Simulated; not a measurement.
**BiSb3O: a trial structure relaxed**

Aim: relax a trial structure of BiSb3O and see where it ends.

Program: an electronic-structure code. Level of theory: DFT PBE, scalar-relativistic, plane waves, PAW. These are calculated values, not measurements.

## 1. Starting point

Symmetry: P6/mmm, No. 191, hexagonal system. The conventional cell has a = 5.289 Å, b = 5.289 Å, c = 6.097 Å, α = 90.00°, β = 90.00°, γ = 120.00°. Sb (site symmetry mmm) is surrounded by 4 Sb at 2.64 Å and 2 Bi at 2.64 Å. Bi (site symmetry 6/mmm) has 6 Sb at 2.64 Å and 2 O at 3.05 Å in its first shell of neighbours. O (site symmetry 6/mmm) has 2 Bi at 3.05 Å in its first shell of neighbours.

Coordinates:

```cif
data_structure
_symmetry_space_group_name_H-M 'P 1'
_symmetry_Int_Tables_number 1
_cell_length_a 5.2894
_cell_length_b 5.2894
_cell_length_c 6.0972
_cell_angle_alpha 90.000
_cell_angle_beta 90.000
_cell_angle_gamma 120.000
_cell_volume 147.73
loop_
_atom_site_label
_atom_site_type_symbol
_atom_site_fract_x
_atom_site_fract_y
_atom_site_fract_z
_atom_site_occupancy
Sb1 Sb 0.50000 0.00000 0.00000 1
Sb2 Sb 0.00000 0.50000 0.00000 1
Sb3 Sb 0.50000 0.50000 0.00000 1
Bi1 Bi 0.00000 0.00000 0.00000 1
O1 O 0.00000 0.00000 0.50000 1
```

Recipe of the guess: random cell by space group and Wyckoff sites (P6/mmm, No. 191). Lengths come from tabulated atomic sizes and are only a guess.

## 2. The guess as it stands, on a coarse mesh

File input.yaml:

```yaml
crystal:
  lattice:
    - [5.28936053, 0.0, 0.0]
    - [-2.64468027, 4.58072059, 0.0]
    - [0.0, 0.0, 6.09721257]
  atoms:
    - { symbol: Sb, position: [0.5, 0.0, 0.0] }
    - { symbol: Sb, position: [0.0, 0.5, 0.0] }
    - { symbol: Sb, position: [0.5, 0.5, 0.0] }
    - { symbol: Bi, position: [0.0, 0.0, 0.0] }
    - { symbol: O, position: [0.0, 0.0, 0.5] }
basis:
  ecutwfc: 420
kpoints:
  mp_grid: { grid: [6, 6, 4] }
hamiltonian:
  xc: pbe
scf:
  occupations: { method: gaussian, width: 0.1 }
  lower_state_search: "off"
output:
  forces: true
  stress: true
  eigenvalues: true
```

Command:

```
dft run input.yaml --threads 1 --pin off --max-ram 2560MiB --backend cpu --events-out ev --progress --plain --runs-dir out
```

The log of the run, cut to the lines that bear on the results:

```text
Warning: RAYON_NUM_THREADS=1 ignored (pool sized by the plan → 1); use --threads N
[...]
Pseudopotentials: kind: paw
Pseudopotential: Sb, paw, valence charge 15, recommended cutoff 420 eV (normal), Sb.paw
Pseudopotential: Bi, paw, valence charge 15, recommended cutoff 420 eV (normal), Bi.paw
Pseudopotential: O, paw, valence charge 6, recommended cutoff 420 eV (normal), O.paw
Functional definition: PBE
[...]
Crystal: 5 atoms, lattice volume = 147.730 Å³
Basis set: ecut = 420 eV, 2895 PW (Γ), exchange–correlation on 72×72×90 points (8 copies of the dense FFT grid, shifted against one another)
Bands: 40, of which v1, the nominal top of the filled ones, is band 33 counted from 1 (32 counted from 0)
Symmetry: 24 space group operations
[...]
SCF converged after 8 iterations
Free energy (F): -32402.362721 eV
[...]
E sigma→0 (E₀):  -32402.347334 eV
Entropy (-TS):   -0.030775 eV (-6.155 meV/atom)
Fermi energy:    7.705617 eV
[...]
--- Forces (eV/Å), atoms counted from 1 ---
  atom   1  Sb     0.00000000    -0.00000000     0.00000000
  atom   2  Sb    -0.00000000    -0.00000000    -0.00000000
  atom   3  Sb    -0.00000000    -0.00000000     0.00000000
  atom   4  Bi    -0.00000000     0.00000000     0.00000000
  atom   5  O      0.00000000     0.00000000     0.00000000
[...]
--- Stress (GPa, compression-positive) ---
       59.929653       0.000000       0.000000
        0.000000      59.929653       0.000000
        0.000000       0.000000      -9.825402
  P = ⅓ Tr σ = 36.6780 GPa (366.780 kbar)
--- Band table (eV; the first three rows and the last of 21) ---
[...]
```

Run time: 7 s. Hardware: 1 thread of Intel Xeon Platinum 8259CL at 2.50GHz (Skylake/Cascade Lake), shared host; peak memory 0.5 GiB.

The probe gives pressure 36.7 GPa, largest force 0.00 eV/Å, gap on this mesh none (metal). A cheap, loose relaxation comes first.

(Continued in part 2 of 3.)
